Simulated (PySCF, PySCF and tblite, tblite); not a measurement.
# C₆H₁₃B: a path driven as a shift of bonds, and NMR exchange, part 2 of 3

PySCF and tblite. Atoms count from 0.

## (7) Saddle search, leg 1

Job settings and geometry (Å):

```
{"job": {"xc": "GFN2-xTB", "basis": "xTB", "kind": "saddle"}, "charge": 0, "multiplicity": 1}
C      2.052098     1.035259    -0.393604
C      1.112169    -0.151404    -0.405985
C      0.842763    -0.833247     0.815145
C     -0.235346    -1.719597     0.841388
B     -0.556388    -0.096511     0.003547
C     -1.444295    -0.478575    -1.294533
C     -1.125785     1.128482     0.881852
H      2.620924     1.086755    -1.317857
H      1.494962     1.964871    -0.291845
H      2.755369     0.980564     0.436093
H      1.202410    -0.760531    -1.297116
H      1.152560    -0.363464     1.741179
H     -0.633056    -2.022083     1.797930
H     -0.371245    -2.444929     0.056958
H     -2.471501    -0.698299    -1.012759
H     -1.074470    -1.331383    -1.856470
H     -1.480161     0.365268    -1.980369
H     -1.000025     2.075260     0.357721
H     -2.192870     1.021966     1.066537
H     -0.648113     1.241598     1.852191
```

Output:

```text
step      E/eV     max force
  0    -561.70105   0.2640
  1    -561.73120   0.5377
  2    -561.72055   0.2403
  3    -561.72656   0.2132
  4    -561.74064   0.5402
  5    -561.73782   0.1753
  6    -561.75211   0.1759
  7    -561.76561   0.2137
  8    -561.77552   0.2585
  9    -561.79409   0.3096
 10    -561.81759   0.2633
 11    -561.83198   0.2012
 12    -561.84715   0.2011
 13    -561.85226   0.2693
 14    -561.84570   0.2967
 15    -561.87622   0.2196
 16    -561.91969   0.1402
 17    -561.96125   0.1306
 18    -561.98636   0.1409
 19    -561.99487   0.1646
 20    -562.01004   0.3685
 21    -562.00861   0.1045
 22    -562.02619   0.1239
 23    -562.04813   0.1109
 24    -562.07821   0.1114
 25    -562.09887   0.2481
 26    -562.08620   0.0938
 27    -562.09807   0.0844
 28    -562.11395   0.0789
 29    -562.13501   0.1367
 30    -562.12073   0.0721
 31    -562.13452   0.0770
 32    -562.14552   0.0783
 33    -562.15231   0.1088
 34    -562.15346   0.1506
 35    -562.15095   0.1437
 36    -562.15527   0.1087
 37    -562.15994   0.1937
 38    -562.15904   0.0750
 39    -562.16601   0.1042
 40    -562.17222   0.1337
 41    -562.17865   0.0959
 42    -562.18353   0.1638
 43    -562.18125   0.0734
 44    -562.18358   0.0762
 45    -562.18612   0.0762
 46    -562.19545   0.0781
 47    -562.20453   0.0514
 48    -562.21873   0.0774
 49    -562.22796   0.0833
 50    -562.23466   0.1194
 51    -562.24316   0.0911
 52    -562.24759   0.2233
 53    -562.24886   0.0631
 54    -562.25611   0.0929
 55    -562.26447   0.0890
 56    -562.27368   0.1084
 57    -562.28257   0.1376
 58    -562.28697   0.1484
 59    -562.29398   0.1031
 60    -562.29844   0.0638
 61    -562.30549   0.0728
 62    -562.30492   0.2773
 63    -562.30778   0.0445
 64    -562.31078   0.0478
 65    -562.31366   0.0547
 66    -562.31494   0.0497
 67    -562.31654   0.0871
 68    -562.31726   0.1372
 69    -562.31779   0.1768
 70    -562.31912   0.1157
lowest wavenumbers (cm-1): 28.8 45.7 59.5 111.5 139.0 170.7
```

The run did not converge, so its numbers are no properties of the molecule.

Point group C1; 0 imaginary modes.

## (8) Saddle search, leg 1

Job settings and geometry (Å):

```
{"job": {"xc": "GFN2-xTB", "basis": "xTB", "kind": "saddle"}, "charge": 0, "multiplicity": 1}
C      2.117110     0.988332    -0.430906
C      1.173572    -0.181585    -0.418063
C      0.860670    -0.789454     0.791988
C     -0.284794    -1.639326     0.837108
B     -0.635514    -0.147523     0.069241
C     -1.443055    -0.460509    -1.298412
C     -1.177910     1.122842     0.907871
H      2.452740     1.211874    -1.438863
H      1.631796     1.874143    -0.024784
H      2.988969     0.772685     0.186366
H      1.135756    -0.762646    -1.326936
H      1.184170    -0.314490     1.709787
H     -0.629333    -1.923352     1.820842
H     -0.344061    -2.455668     0.130096
H     -2.462268    -0.724644    -1.023615
H     -1.041138    -1.292926    -1.869729
H     -1.507192     0.394486    -1.968561
H     -1.138599     2.055434     0.342858
H     -2.225702     0.966987     1.158816
H     -0.655217     1.305342     1.844896
```

Output:

```text
step      E/eV     max force
  0    -561.75817   0.1613
  1    -561.76315   0.1235
  2    -561.76045   0.2485
  3    -561.76709   0.1046
  4    -561.76776   0.1039
  5    -561.76583   0.2161
  6    -561.76824   0.0777
  7    -561.76754   0.0892
  8    -561.76495   0.0866
  9    -561.75977   0.1374
 10    -561.75476   0.0855
 11    -561.75561   0.1053
 12    -561.75310   0.2057
 13    -561.75431   0.0595
 14    -561.75199   0.0775
 15    -561.74976   0.0814
 16    -561.75225   0.1211
 17    -561.75526   0.0506
 18    -561.75645   0.0513
 19    -561.75637   0.0913
 20    -561.75657   0.0758
 21    -561.75696   0.0010
lowest wavenumbers (cm-1): -232.2 73.4 159.2 171.6 176.9 218.9
```

Point group C1; 1 imaginary mode, 232i cm⁻¹, carried by B4, C3. Steps downhill from it reached both ends.

## (9) DFT refinement, start: PBE0-D3(BJ)/def2-SVP

Job settings and geometry (Å):

```
{"job": {"xc": "PBE0", "basis": "def2-SVP", "kind": "refine"}, "charge": 0, "multiplicity": 1}
C      3.052350     0.651696    -0.642073
C      1.883718    -0.264867    -0.481792
C      1.022996    -0.218816     0.522020
C     -0.166187    -1.124446     0.673847
B     -1.436928    -0.233072     0.329319
C     -2.002056    -0.247542    -1.141308
C     -2.071371     0.710794     1.420052
H      3.982427     0.083253    -0.665836
H      2.977094     1.198284    -1.582605
H      3.100483     1.367609     0.175065
H      1.770363    -1.011519    -1.257958
H      1.137284     0.531986     1.293498
H     -0.184657    -1.498898     1.699295
H     -0.049703    -1.975894     0.002391
H     -2.595961    -1.150039    -1.291121
H     -1.206146    -0.287388    -1.882578
H     -2.644971     0.596889    -1.378563
H     -1.748195     1.735279     1.230067
H     -3.158580     0.729791     1.368049
H     -1.787164     0.471685     2.442171
```

Output:

```text
step      E/eV     max force
  0     -7096.85067   1.0141
  1     -7096.90674   0.4635
  2     -7096.92512   0.1324
  3     -7096.92743   0.1386
  4     -7096.92868   0.1593
  5     -7096.92979   0.1877
  6     -7096.92908   0.1737
  7     -7096.93102   0.1465
  8     -7096.92699   0.3265
  9     -7096.93193   0.0462
 10     -7096.93324   0.0929
 11     -7096.93354   0.1013
 12     -7096.93414   0.1105
 13     -7096.93323   0.1210
 14     -7096.93488   0.0824
 15     -7096.93507   0.1020
 16     -7096.93568   0.0281
 17     -7096.93592   0.0616
 18     -7096.93634   0.0414
 19     -7096.93636   0.0804
 20     -7096.93614   0.0984
 21     -7096.93654   0.0733
 22     -7096.93665   0.0437
 23     -7096.93674   0.0175
 24     -7096.93678   0.0145
```

It took 6.4 min on 1 thread of Arm Neoverse V2, shared host; peak memory 0.77 GiB.

The energy fell by 0.086 eV, and the atoms moved 0.28 Å (root mean square).

DFT refinement, saddle of leg 1: PBE0-D3(BJ)/def2-SVP:

Job settings and geometry (Å):

```
{"job": {"xc": "PBE0", "basis": "def2-SVP", "kind": "refine"}, "charge": 0, "multiplicity": 1}
C      2.089366     0.990884    -0.344192
C      1.111649    -0.159306    -0.380271
C      0.796536    -0.818173     0.860626
C     -0.251697    -1.713905     0.891209
B     -0.538466    -0.037102    -0.055104
C     -1.441079    -0.510946    -1.308282
C     -1.130007     1.197231     0.789651
H      1.983285     1.596171    -1.241874
H      1.905503     1.627513     0.517849
H      3.118911     0.633747    -0.297653
H      1.268064    -0.801111    -1.241386
H      1.086632    -0.325368     1.780528
H     -0.680717    -1.994470     1.840566
H     -0.418157    -2.418390     0.095811
H     -2.441816    -0.804352    -0.998693
H     -1.019710    -1.334565    -1.878613
H     -1.559994     0.323102    -1.997649
H     -1.256470     2.068098     0.148343
H     -2.114659     0.970367     1.194763
H     -0.507174     1.510579     1.624372
```

Output:

```text
step      E/eV     max force
  0     -7096.40304   0.8747
  1     -7096.49957   0.1496
  2     -7096.50105   0.0863
  3     -7096.50172   0.0659
  4     -7096.50161   0.0236
  5     -7096.50162   0.0200
  6     -7096.50166   0.0117
```

Run time: 1.9 min. Hardware: 1 thread of Arm Neoverse V2, shared host; peak memory 0.65 GiB.

Gain 0.099 eV; displacement 0.06 Å root mean square.

## (10) DFT refinement, end: PBE0-D3(BJ)/def2-SVP

Job settings and geometry (Å):

```
{"job": {"xc": "PBE0", "basis": "def2-SVP", "kind": "refine"}, "charge": 0, "multiplicity": 1}
C      1.861021     0.899459     0.053093
C      0.758909    -0.136954    -0.194018
C      0.683356    -1.085642     0.970582
C      0.640240    -2.402654     0.878821
B     -0.721775     0.444049    -0.343558
C     -1.795151    -0.411843    -1.114984
C     -1.109475     1.830906     0.294775
H      1.921655     1.593162    -0.782720
H      1.662867     1.468137     0.958407
H      2.827871     0.410308     0.162718
H      1.028222    -0.721359    -1.080213
H      0.653046    -0.610747     1.943204
H      0.577104    -3.034801     1.748912
H      0.669835    -2.908073    -0.072911
H     -2.786792    -0.349887    -0.671032
H     -1.531115    -1.462454    -1.209355
H     -1.894591    -0.018966    -2.128067
H     -0.479645     2.634981    -0.083101
H     -2.145281     2.117488     0.129348
H     -0.945504     1.809672     1.372039
```

Output:

```text
step      E/eV     max force
  0     -7096.67078   0.9059
  1     -7096.74059   0.2827
  2     -7096.75090   0.2191
  3     -7096.75045   0.2195
  4     -7096.75440   0.1089
  5     -7096.75692   0.1846
  6     -7096.75750   0.2279
  7     -7096.75082   0.4176
  8     -7096.75956   0.1262
  9     -7096.76056   0.0588
 10     -7096.76186   0.0929
 11     -7096.76201   0.1632
 12     -7096.76316   0.0437
 13     -7096.76354   0.0363
 14     -7096.76383   0.1132
 15     -7096.76380   0.0762
 16     -7096.76425   0.0213
 17     -7096.76438   0.0490
 18     -7096.76447   0.0493
 19     -7096.76474   0.0197
 20     -7096.76486   0.0570
 21     -7096.76509   0.0628
 22     -7096.76535   0.0311
 23     -7096.76540   0.0797
 24     -7096.76550   0.0763
```

It took 6.4 min on 1 thread of Arm Neoverse V2, shared host; peak memory 0.79 GiB.

Diagnosis: The run ended before it met its thresholds. Numbers from the part that failed are no properties of the molecule.

## (11) Shieldings, start: PBE0/pcSseg-1 in acetonitrile

Job settings and geometry (Å):

```
{"job": {"kind": "nmr", "xc": "PBE0", "basis": "pcSseg-1", "solvent": "acetonitrile", "pop": false}, "charge": 0, "multiplicity": 1}
C      3.052350     0.651696    -0.642073
C      1.883718    -0.264867    -0.481792
C      1.022996    -0.218816     0.522020
C     -0.166187    -1.124446     0.673847
B     -1.436928    -0.233072     0.329319
C     -2.002056    -0.247542    -1.141308
C     -2.071371     0.710794     1.420052
H      3.982427     0.083253    -0.665836
H      2.977094     1.198284    -1.582605
H      3.100483     1.367609     0.175065
H      1.770363    -1.011519    -1.257958
H      1.137284     0.531986     1.293498
H     -0.184657    -1.498898     1.699295
H     -0.049703    -1.975894     0.002391
H     -2.595961    -1.150039    -1.291121
H     -1.206146    -0.287388    -1.882578
H     -2.644971     0.596889    -1.378563
H     -1.748195     1.735279     1.230067
H     -3.158580     0.729791     1.368049
H     -1.787164     0.471685     2.442171
```

Output:

```text
coarse grid: 15664 points
cycle   1  E = -260.8276427828  dE =  5.026e-01  |g| = 5.373e-01  |ddm| = 3.752e+00
cycle   2  E = -260.8279252003  dE = -2.824e-04  |g| = 5.436e-01  |ddm| = 9.232e-01
cycle   3  E = -260.9065033741  dE = -7.858e-02  |g| = 1.853e-02  |ddm| = 4.735e-01
cycle   4  E = -260.9065371220  dE = -3.375e-05  |g| = 1.488e-02  |ddm| = 2.675e-02
cycle   5  E = -260.9065861413  dE = -4.902e-05  |g| = 5.036e-03  |ddm| = 1.402e-02
cycle   6  E = -260.9065923249  dE = -6.184e-06  |g| = 6.890e-04  |ddm| = 3.976e-03
final grid: 148296 points
cycle   7  E = -260.9452723823  dE = -4.682e-05  |g| = 8.900e-03  |ddm| = 3.132e-02
cycle   8  E = -260.9452712538  dE =  1.129e-06  |g| = 9.236e-03  |ddm| = 1.442e-02
cycle   9  E = -260.9452932241  dE = -2.197e-05  |g| = 1.668e-04  |ddm| = 7.250e-03
cycle  10  E = -260.9452932270  dE = -2.840e-09  |g| = 1.417e-04  |ddm| = 3.095e-04
cycle  11  E = -260.9452932319  dE = -4.987e-09  |g| = 3.533e-05  |ddm| = 1.334e-04
cycle  12  E = -260.9452932322  dE = -2.777e-10  |g| = 1.190e-05  |ddm| = 3.478e-05
converged SCF energy = -260.9452932322

GIAO shielding tensors (ppm)
atom      isotropic    diamagn.    paramagn.     s11        s22        s33       span
  0 C      164.962     247.804     -82.842    151.766    155.811    187.310     35.544
  1 C       51.026     257.949    -206.923    -60.874     65.510    148.444    209.318
  2 C       56.219     260.500    -204.281    -52.315     75.167    145.805    198.120
  3 C      145.582     251.500    -105.918    119.915    153.327    163.505     43.590
  4 B       16.642     188.376    -171.734    -44.219    -25.302    119.448    163.667
  5 C      174.771     253.586     -78.815    158.488    178.193    187.631     29.143
  6 C      172.451     253.107     -80.656    155.073    173.038    189.243     34.170
  7 H       29.754      27.025       2.729     25.841     27.412     36.010     10.169
  8 H       29.812      29.035       0.778     25.842     27.875     35.721      9.879
  9 H       29.964      30.036      -0.073     26.333     29.548     34.010      7.677
 10 H       25.746      34.670      -8.924     23.746     24.069     29.422      5.676
 11 H       26.056      35.541      -9.485     23.434     24.918     29.815      6.381
 12 H       29.316      32.053      -2.737     26.653     27.619     33.677      7.024
 13 H       29.379      33.815      -4.436     27.767     28.196     32.175      4.408
 14 H       31.119      29.847       1.272     26.930     29.296     37.129     10.199
 15 H       30.710      33.567      -2.857     26.589     30.262     35.278      8.689
 16 H       30.934      31.380      -0.446     27.207     29.715     35.880      8.673
 17 H       30.854      31.618      -0.763     27.902     28.796     35.865      7.963
 18 H       30.626      29.337       1.289     26.534     29.515     35.828      9.294
 19 H       30.709      31.603      -0.895     26.765     29.841     35.519      8.754
```

Run time: 21 s. Hardware: 1 thread of Arm Neoverse V2, shared host; peak memory 1 GiB.

In short: HOMO -6.72 eV, LUMO -0.44 eV; dipole 0.20 D.

## (12) Shieldings, saddle of leg 1: PBE0/pcSseg-1 in acetonitrile

Job settings and geometry (Å):

```
{"job": {"kind": "nmr", "xc": "PBE0", "basis": "pcSseg-1", "solvent": "acetonitrile", "pop": false}, "charge": 0, "multiplicity": 1}
C      2.089366     0.990884    -0.344192
C      1.111649    -0.159306    -0.380271
C      0.796536    -0.818173     0.860626
C     -0.251697    -1.713905     0.891209
B     -0.538466    -0.037102    -0.055104
C     -1.441079    -0.510946    -1.308282
C     -1.130007     1.197231     0.789651
H      1.983285     1.596171    -1.241874
H      1.905503     1.627513     0.517849
H      3.118911     0.633747    -0.297653
H      1.268064    -0.801111    -1.241386
H      1.086632    -0.325368     1.780528
H     -0.680717    -1.994470     1.840566
H     -0.418157    -2.418390     0.095811
H     -2.441816    -0.804352    -0.998693
H     -1.019710    -1.334565    -1.878613
H     -1.559994     0.323102    -1.997649
H     -1.256470     2.068098     0.148343
H     -2.114659     0.970367     1.194763
H     -0.507174     1.510579     1.624372
```

Output:

```text
coarse grid: 15664 points
cycle   1  E = -260.8093765126  dE =  7.067e-01  |g| = 5.229e-01  |ddm| = 3.838e+00
cycle   2  E = -260.7905332103  dE =  1.884e-02  |g| = 5.940e-01  |ddm| = 1.083e+00
cycle   3  E = -260.8854621242  dE = -9.493e-02  |g| = 4.984e-02  |ddm| = 5.980e-01
cycle   4  E = -260.8859538162  dE = -4.917e-04  |g| = 2.547e-02  |ddm| = 6.365e-02
cycle   5  E = -260.8861184352  dE = -1.646e-04  |g| = 5.062e-03  |ddm| = 2.284e-02
cycle   6  E = -260.8861244410  dE = -6.006e-06  |g| = 1.558e-03  |ddm| = 5.691e-03
final grid: 148296 points
cycle   7  E = -260.9254623241  dE = -5.876e-05  |g| = 9.421e-03  |ddm| = 3.923e-02
cycle   8  E = -260.9254576502  dE =  4.674e-06  |g| = 1.039e-02  |ddm| = 1.843e-02
cycle   9  E = -260.9254858807  dE = -2.823e-05  |g| = 5.525e-04  |ddm| = 9.714e-03
cycle  10  E = -260.9254859501  dE = -6.940e-08  |g| = 2.153e-04  |ddm| = 6.621e-04
cycle  11  E = -260.9254859622  dE = -1.214e-08  |g| = 3.711e-05  |ddm| = 2.218e-04
cycle  12  E = -260.9254859625  dE = -2.917e-10  |g| = 1.374e-05  |ddm| = 4.925e-05
converged SCF energy = -260.9254859625

GIAO shielding tensors (ppm)
atom      isotropic    diamagn.    paramagn.     s11        s22        s33       span
  0 C      171.259     245.834     -74.576    159.264    165.018    189.494     30.229
  1 C      128.682     256.630    -127.948     97.344    127.256    161.447     64.103
  2 C       36.181     258.528    -222.347    -52.443      2.650    158.335    210.778
  3 C       90.308     257.191    -166.883     11.830     89.535    169.561    157.731
  4 B      132.352     187.993     -55.641     95.747    125.654    175.655     79.908
  5 C      177.780     249.318     -71.539    156.107    179.619    197.612     41.505
  6 C      183.706     250.540     -66.834    172.885    183.786    194.446     21.562
  7 H       30.244      29.953       0.291     25.353     28.247     37.133     11.781
  8 H       30.440      30.951      -0.511     25.939     29.918     35.463      9.524
  9 H       29.803      28.290       1.513     25.013     27.112     37.284     12.271
 10 H       29.378      34.252      -4.874     23.572     29.869     34.693     11.122
 11 H       25.555      33.398      -7.844     23.233     25.721     27.710      4.478
 12 H       27.123      31.236      -4.113     24.095     25.257     32.018      7.923
 13 H       27.790      32.863      -5.073     23.676     25.781     33.912     10.236
 14 H       30.839      31.082      -0.243     26.694     28.521     37.302     10.607
 15 H       32.114      32.383      -0.268     27.565     29.473     39.306     11.741
 16 H       31.104      31.571      -0.466     27.083     28.814     37.416     10.332
 17 H       32.097      31.819       0.278     28.420     28.906     38.966     10.546
 18 H       31.806      31.339       0.468     27.577     29.257     38.585     11.008
 19 H       32.328      32.579      -0.251     26.994     31.143     38.848     11.854
```

Run time: 27 s. Hardware: 1 thread of Arm Neoverse V2, shared host; peak memory 1 GiB.

In short: HOMO -6.88 eV, LUMO -0.28 eV; dipole 2.03 D.

Orbitals, density, ELF and potential are computed afterwards from the orbital file.

Frontier orbitals at PBE0/pcSseg-1, with the share of their density that lies nearest to each atom:

```
orbital  energy (eV)                    lies on
   HOMO        -6.88  C1 26 %; C3 20 %; B4 19 %
   LUMO        -0.28  C2 32 %; C3 18 %; H11 9 %
```

ELF in a plane through or near 5 of the atoms.

Ten even steps from '0' (0.00) to '9' (1.00):
```
0000000000000000000000000000
0000000000000000000000000000
0000000000000000000000000000
0000000000003898400000000000
0000000000018999710000000000
0000000000008999810000000000
0000000110004898510000000000
0000003674000456300000000000
0000004786212443432588300000
0000014534557613575899710000
0002899826926852874799510000
0004999977662532431244100000
0002999932566300000000000000
0000156200354100341000000000
0000000000011000563000000000
0000000000000000121000000000
0000000000000000000000000000
0000000000000000000000000000
0000000000000000000000000000
0000000000000000000000000000
```
The map spans 11.4 Å across and 10.0 Å up, centred on the molecule. Atoms in the plane (x, y in Å): C0 (-2.3, 0.0), C1 (-0.9, -0.7), B4 (0.5, 0.2), H9 (-3.1, -0.8), H17 (0.3, 2.4).

On the surface of density 0.002 e/bohr³ the electrostatic potential runs from -0.61 to 1.22 V.

(Continued in part 3 of 3.)
